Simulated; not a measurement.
# CH6ClMgNO: two geometries relaxed, part 2 of 3

Are the two ends of the reaction (exchange4) separate minima, and which lies lower? Each is relaxed from a guess. Meant to form: Mg1–O6, H5–N2; to break: Mg1–N2, H5–O6. The start is a guess near the saddle point, from which both ends are pulled out.

RKS PBE0-D4/def2-SVP. Earlier steps stand in the parts before.

## 4. The log goes on: end point A relaxed

Output, continued:

```text
relax step  17: F+E_penalty+E_count = -22621.58781362 eV  Δ(F+E_penalty+E_count) = +3.665e-2 eV  max|allowed force component| = 2.994e0 eV/Å  Δτ_max = 0.1951 Å  (30 SCF iters, rejected (line search))
these checks for a lower state are left out or cut short: starts, cluster_reference, orbital_swaps, neighbouring_geometries, increment
1112 factors; integrals over basis functions are off by at most 1.0e-3 eV
mean field -22621.52486128 eV, -831.3257052316 hartree, gradient 7.1e-6 eV, S^2 0.000000; 0 other end points of the search recorded, 0 dependent functions left out
the calculation of the forces begins
reference -22621.52490025 eV, -831.3257066639 hartree; 28, 28 occupied and 80, 80 virtual orbitals, 1112 factors
relax step  18: F+E_penalty+E_count = -22621.68357307 eV  Δ(F+E_penalty+E_count) = -5.911e-2 eV  max|allowed force component| = 3.831e-1 eV/Å  Δτ_max = 0.0935 Å  (29 SCF iters, accepted)
these checks for a lower state are left out or cut short: starts, cluster_reference, orbital_swaps, neighbouring_geometries, increment
1112 factors; integrals over basis functions are off by at most 1.0e-3 eV
mean field -22621.55242348 eV, -831.3267181238 hartree, gradient 7.2e-6 eV, S^2 0.000000; 0 other end points of the search recorded, 0 dependent functions left out
the calculation of the forces begins
reference -22621.55246288 eV, -831.3267195717 hartree; 28, 28 occupied and 80, 80 virtual orbitals, 1112 factors
relax step  19: F+E_penalty+E_count = -22621.71164220 eV  Δ(F+E_penalty+E_count) = -2.807e-2 eV  max|allowed force component| = 3.327e-1 eV/Å  Δτ_max = 0.0993 Å  (29 SCF iters, accepted)
these checks for a lower state are left out or cut short: starts, cluster_reference, orbital_swaps, neighbouring_geometries, increment
1111 factors; integrals over basis functions are off by at most 1.1e-3 eV
mean field -22621.58402865 eV, -831.3278795924 hartree, gradient 1.2e-5 eV, S^2 0.000000; 0 other end points of the search recorded, 0 dependent functions left out
the calculation of the forces begins
reference -22621.58406895 eV, -831.3278810736 hartree; 28, 28 occupied and 80, 80 virtual orbitals, 1111 factors
relax step  20: F+E_penalty+E_count = -22621.74382219 eV  Δ(F+E_penalty+E_count) = -3.218e-2 eV  max|allowed force component| = 3.288e-1 eV/Å  Δτ_max = 0.1454 Å  (28 SCF iters, accepted)
these checks for a lower state are left out or cut short: starts, cluster_reference, orbital_swaps, neighbouring_geometries, increment
1110 factors; integrals over basis functions are off by at most 1.2e-3 eV
mean field -22621.59427723 eV, -831.3282562209 hartree, gradient 1.6e-5 eV, S^2 0.000000; 0 other end points of the search recorded, 0 dependent functions left out
the calculation of the forces begins
reference -22621.59431799 eV, -831.3282577187 hartree; 28, 28 occupied and 80, 80 virtual orbitals, 1110 factors
relax step  21: F+E_penalty+E_count = -22621.75535670 eV  Δ(F+E_penalty+E_count) = -1.153e-2 eV  max|allowed force component| = 4.730e-1 eV/Å  Δτ_max = 0.1951 Å  (28 SCF iters, accepted)
these checks for a lower state are left out or cut short: starts, cluster_reference, orbital_swaps, neighbouring_geometries, increment
1110 factors; integrals over basis functions are off by at most 1.2e-3 eV
mean field evaluation 160: about -22621.5486 eV, gradient 4.9e-3 eV
mean field -22621.60152291 eV, -831.3285224947 hartree, gradient 9.7e-6 eV, S^2 0.000000; 0 other end points of the search recorded, 0 dependent functions left out
the calculation of the forces begins
reference -22621.60156365 eV, -831.3285239920 hartree; 28, 28 occupied and 80, 80 virtual orbitals, 1110 factors
relax step  22: F+E_penalty+E_count = -22621.76304485 eV  Δ(F+E_penalty+E_count) = -7.688e-3 eV  max|allowed force component| = 1.839e-1 eV/Å  Δτ_max = 0.0215 Å  (30 SCF iters, accepted)
these checks for a lower state are left out or cut short: starts, cluster_reference, orbital_swaps, neighbouring_geometries, increment
1110 factors; integrals over basis functions are off by at most 1.2e-3 eV
mean field -22621.60508251 eV, -831.3286533077 hartree, gradient 1.0e-5 eV, S^2 0.000000; 0 other end points of the search recorded, 0 dependent functions left out
the calculation of the forces begins
reference -22621.60512333 eV, -831.3286548079 hartree; 28, 28 occupied and 80, 80 virtual orbitals, 1110 factors
relax step  23: F+E_penalty+E_count = -22621.76808923 eV  Δ(F+E_penalty+E_count) = -5.044e-3 eV  max|allowed force component| = 9.915e-2 eV/Å  Δτ_max = 0.0835 Å  (30 SCF iters, accepted)
these checks for a lower state are left out or cut short: starts, cluster_reference, orbital_swaps, neighbouring_geometries, increment
1110 factors; integrals over basis functions are off by at most 1.2e-3 eV
mean field -22621.60748092 eV, -831.3287414474 hartree, gradient 9.3e-6 eV, S^2 0.000000; 0 other end points of the search recorded, 0 dependent functions left out
the calculation of the forces begins
reference -22621.60752181 eV, -831.3287429503 hartree; 28, 28 occupied and 80, 80 virtual orbitals, 1110 factors
relax step  24: F+E_penalty+E_count = -22621.77258948 eV  Δ(F+E_penalty+E_count) = -4.500e-3 eV  max|allowed force component| = 1.181e-1 eV/Å  Δτ_max = 0.1460 Å  (30 SCF iters, accepted)
these checks for a lower state are left out or cut short: starts, cluster_reference, orbital_swaps, neighbouring_geometries, increment
1111 factors; integrals over basis functions are off by at most 1.2e-3 eV
mean field -22621.60705311 eV, -831.3287257256 hartree, gradient 1.2e-5 eV, S^2 0.000000; 0 other end points of the search recorded, 0 dependent functions left out
the calculation of the forces begins
reference -22621.60709390 eV, -831.3287272250 hartree; 28, 28 occupied and 80, 80 virtual orbitals, 1111 factors
relax step  25: F+E_penalty+E_count = -22621.77422057 eV  Δ(F+E_penalty+E_count) = -1.631e-3 eV  max|allowed force component| = 1.453e-1 eV/Å  Δτ_max = 0.1403 Å  (29 SCF iters, accepted)
these checks for a lower state are left out or cut short: starts, cluster_reference, orbital_swaps, neighbouring_geometries, increment
1111 factors; integrals over basis functions are off by at most 1.2e-3 eV
mean field evaluation 192: about -22621.6091 eV, gradient 1.1e-5 eV
mean field -22621.60914622 eV, -831.3288026461 hartree, gradient 1.0e-5 eV, S^2 0.000000; 0 other end points of the search recorded, 0 dependent functions left out
the calculation of the forces begins
reference -22621.60918705 eV, -831.3288041465 hartree; 28, 28 occupied and 80, 80 virtual orbitals, 1111 factors
relax step  26: F+E_penalty+E_count = -22621.77582740 eV  Δ(F+E_penalty+E_count) = -1.607e-3 eV  max|allowed force component| = 7.808e-2 eV/Å  Δτ_max = 0.0227 Å  (30 SCF iters, accepted)
these checks for a lower state are left out or cut short: starts, cluster_reference, orbital_swaps, neighbouring_geometries, increment
1110 factors; integrals over basis functions are off by at most 1.2e-3 eV
mean field -22621.60995456 eV, -831.3288323522 hartree, gradient 1.0e-5 eV, S^2 0.000000; 0 other end points of the search recorded, 0 dependent functions left out
the calculation of the forces begins
reference -22621.60999531 eV, -831.3288338497 hartree; 28, 28 occupied and 80, 80 virtual orbitals, 1110 factors
relax step  27: F+E_penalty+E_count = -22621.77672757 eV  Δ(F+E_penalty+E_count) = -9.002e-4 eV  max|allowed force component| = 2.628e-2 eV/Å  Δτ_max = 0.0248 Å  (30 SCF iters, accepted)
these checks for a lower state are left out or cut short: starts, cluster_reference, orbital_swaps, neighbouring_geometries, increment
1110 factors; integrals over basis functions are off by at most 1.2e-3 eV
mean field -22621.61012744 eV, -831.3288387054 hartree, gradient 9.6e-6 eV, S^2 0.000000; 0 other end points of the search recorded, 0 dependent functions left out
the calculation of the forces begins
reference -22621.61016812 eV, -831.3288402002 hartree; 28, 28 occupied and 80, 80 virtual orbitals, 1110 factors
relax step  28: F+E_penalty+E_count = -22621.77722300 eV  Δ(F+E_penalty+E_count) = -4.954e-4 eV  max|allowed force component| = 1.379e-2 eV/Å  Δτ_max = 0.0569 Å  (30 SCF iters, accepted)
1110 factors; integrals over basis functions are off by at most 1.2e-3 eV
mean field evaluation 224: about -22621.6101 eV, gradient 4.7e-5 eV
mean field -22621.61012744 eV, -831.3288387054 hartree, gradient 9.6e-6 eV, S^2 0.000000; 1 other end points of the search recorded, 0 dependent functions left out
the calculation of the forces begins
reference -22621.61016812 eV, -831.3288402002 hartree; 28, 28 occupied and 80, 80 virtual orbitals, 1110 factors
Total energy: -22621.77726368 eV, -831.3349808487 hartree
Atom 0 at     0.683728    -0.655978     1.242589 Å, force     0.013794     0.007691    -0.004670 eV/Å
Atom 1 at     0.019560     0.706377    -0.276344 Å, force     0.003873     0.000456     0.000635 eV/Å
Atom 2 at    -1.227295     0.315274    -0.941819 Å, force     0.009984    -0.008944    -0.003186 eV/Å
Atom 3 at    -1.060219    -0.961349     2.611340 Å, force    -0.003142    -0.004099     0.001129 eV/Å
Atom 4 at     0.802696     0.724968    -0.933335 Å, force    -0.003905     0.002145     0.001714 eV/Å
Atom 5 at     2.370812    -0.929750     0.636217 Å, force    -0.006168    -0.001602     0.006186 eV/Å
Atom 6 at    -0.064567     1.657070     0.086665 Å, force     0.003987    -0.010910    -0.004277 eV/Å
Atom 7 at    -1.536341     1.019302    -1.730815 Å, force     0.001685     0.005841    -0.002531 eV/Å
Atom 8 at    -1.100674    -0.677527    -1.397709 Å, force    -0.007208     0.006550     0.003615 eV/Å
Atom 9 at    -2.027090     0.236924    -0.192517 Å, force    -0.003998    -0.003048     0.004187 eV/Å
Atom 10 at     3.139292    -1.435409     0.895930 Å, force    -0.008903     0.005920    -0.002801 eV/Å
Dipole moment:     0.005532     0.578030    -0.832642 e Å
```

Wall time 75 s (2 threads of AMD EPYC 9R14 (Zen 4), shared host); peak memory 0.25 GiB.

Relaxation path:

```
step  energy from step 1 (eV)  largest force component (eV/Å)
   1                   0.0000                          1.6153
   2                  -0.2589                          0.7307
   3                  -0.4987                          0.9943
   4                  -0.7692                          0.9686
   5                  -0.8921                          0.8140
   6                  -0.9505                          0.6641
   7                  -0.9679                          0.3301
   8                  -0.9966                          0.3694
  9x                  -0.9902                          1.6084
  10                  -1.0162                          0.2028
  11                  -1.0608                          0.4677
  12                  -1.1292                          0.7741
  13                  -1.2798                          1.0657
  14                  -1.5072                          1.1122
  15                  -1.6239                          2.3361
  16                  -1.7656                          0.9050
 17x                  -1.7290                          2.9940
  18                  -1.8247                          0.3831
  19                  -1.8528                          0.3327
  20                  -1.8850                          0.3288
  21                  -1.8965                          0.4730
  22                  -1.9042                          0.1839
  23                  -1.9093                          0.0992
  24                  -1.9138                          0.1181
  25                  -1.9154                          0.1453
  26                  -1.9170                          0.0781
  27                  -1.9179                          0.0263
  28                  -1.9184                          0.0138
```

Step 1 is the start. 2 steps were tried and not accepted (marked x).

After: Bond lengths: Mg1–N2 2.146 Å, N2–C3 1.466 Å, Mg1–Cl4 2.238 Å, N2–H5 1.022 Å, Mg1–O6 1.814 Å, N2–H7 1.021 Å, C3–H8 1.102 Å, C3–H9 1.100 Å, C3–H10 1.099 Å, O6–H11 0.956 Å. Angles (14 of 16 angles, heavy atoms first): Mg1–N2–C3 114.5°, N2–Mg1–Cl4 106.2°, N2–Mg1–O6 98.5°, Cl4–Mg1–O6 155.3°, Mg1–N2–H5 103.3°, Mg1–N2–H7 111.4°, C3–N2–H5 111.4°, C3–N2–H7 109.9°, N2–C3–H8 113.1°, N2–C3–H9 109.3°, N2–C3–H10 109.2°, Mg1–O6–H11 137.5°, H5–N2–H7 105.9°, H8–C3–H9 108.2°.

Pairs that crossed the distance rule for bonds on the way: came closer Mg1–O6, N2–H5; moved apart H5–O6.

## 5. Pulling towards end B

Springs on the bonds that form and break draw the guess towards this end; the thresholds are loose.

input.yaml reads:

```yaml
crystal:
  periodic: [false, false, false]
  atoms:
    - { symbol: Mg, position_ang: [0.3401, -0.1421, 2.0976] }
    - { symbol: "N", position_ang: [-0.1255, 0.8685, -0.1129] }
    - { symbol: C, position_ang: [-1.0363, 0.2344, -1.0383] }
    - { symbol: Cl, position_ang: [-0.6463, -1.869, 2.8893] }
    - { symbol: H, position_ang: [1.0909, 0.3046, -0.0581] }
    - { symbol: O, position_ang: [2.0928, -0.3117, 0.4415] }
    - { symbol: H, position_ang: [-0.0634, 1.8639, -0.2893] }
    - { symbol: H, position_ang: [-0.696, 0.3642, -2.0756] }
    - { symbol: H, position_ang: [-1.0806, -0.8368, -0.8211] }
    - { symbol: H, position_ang: [-2.0519, 0.6429, -0.9656] }
    - { symbol: H, position_ang: [2.1761, -1.119, -0.0673] }
basis:
  gaussian: { orbitals: def2-SVP }
hamiltonian:
  xc: pbe0
  dispersion: d4
relax:
  f_tol: 0.15
  max_steps: 25
  restrain:
    - { distance: [0, 5], at: 2.07, k: 30.0 }
    - { distance: [4, 1], at: 1.02, k: 30.0 }
    - { distance: [0, 1], at: 3.42, k: 30.0 }
    - { distance: [4, 5], at: 2.27, k: 30.0 }
output:
  orbitals: {}
```

The run is started by

```
> dft run input.yaml --threads 2 --pin off --max-ram 3072MiB --backend cpu --events-out ev --progress --plain --runs-dir out
```

Standard output, shortened:

```text
Warning: RAYON_NUM_THREADS=2 ignored (pool sized by the plan → 2); use --threads N
[...]
Functional definition: PBE0
[...]
1117 factors; integrals over basis functions are off by at most 3.3e-4 eV
[...]
mean field -22619.35834201 eV, -831.2460871171 hartree, gradient 7.8e-5 eV, S^2 0.000000; 0 other end points of the search recorded, 0 dependent functions left out
[...]
reference -22619.35838007 eV, -831.2460885158 hartree; 28, 28 occupied and 80, 80 virtual orbitals, 1117 factors
[...]
  distance Mg 0 - O 5 = 2.0005 Å
  distance H 4 - N 1 = 1.0224 Å
  distance Mg 0 - N 1 = 3.4037 Å
  distance H 4 - O 5 = 2.2706 Å
[...]
1117 factors; integrals over basis functions are off by at most 3.9e-4 eV
mean field -22620.33275336 eV, -831.2818960738 hartree, gradient 1.0e-5 eV, S^2 0.000000; 0 other end points of the search recorded, 0 dependent functions left out
[...]
```

[end of part 2 of 3]
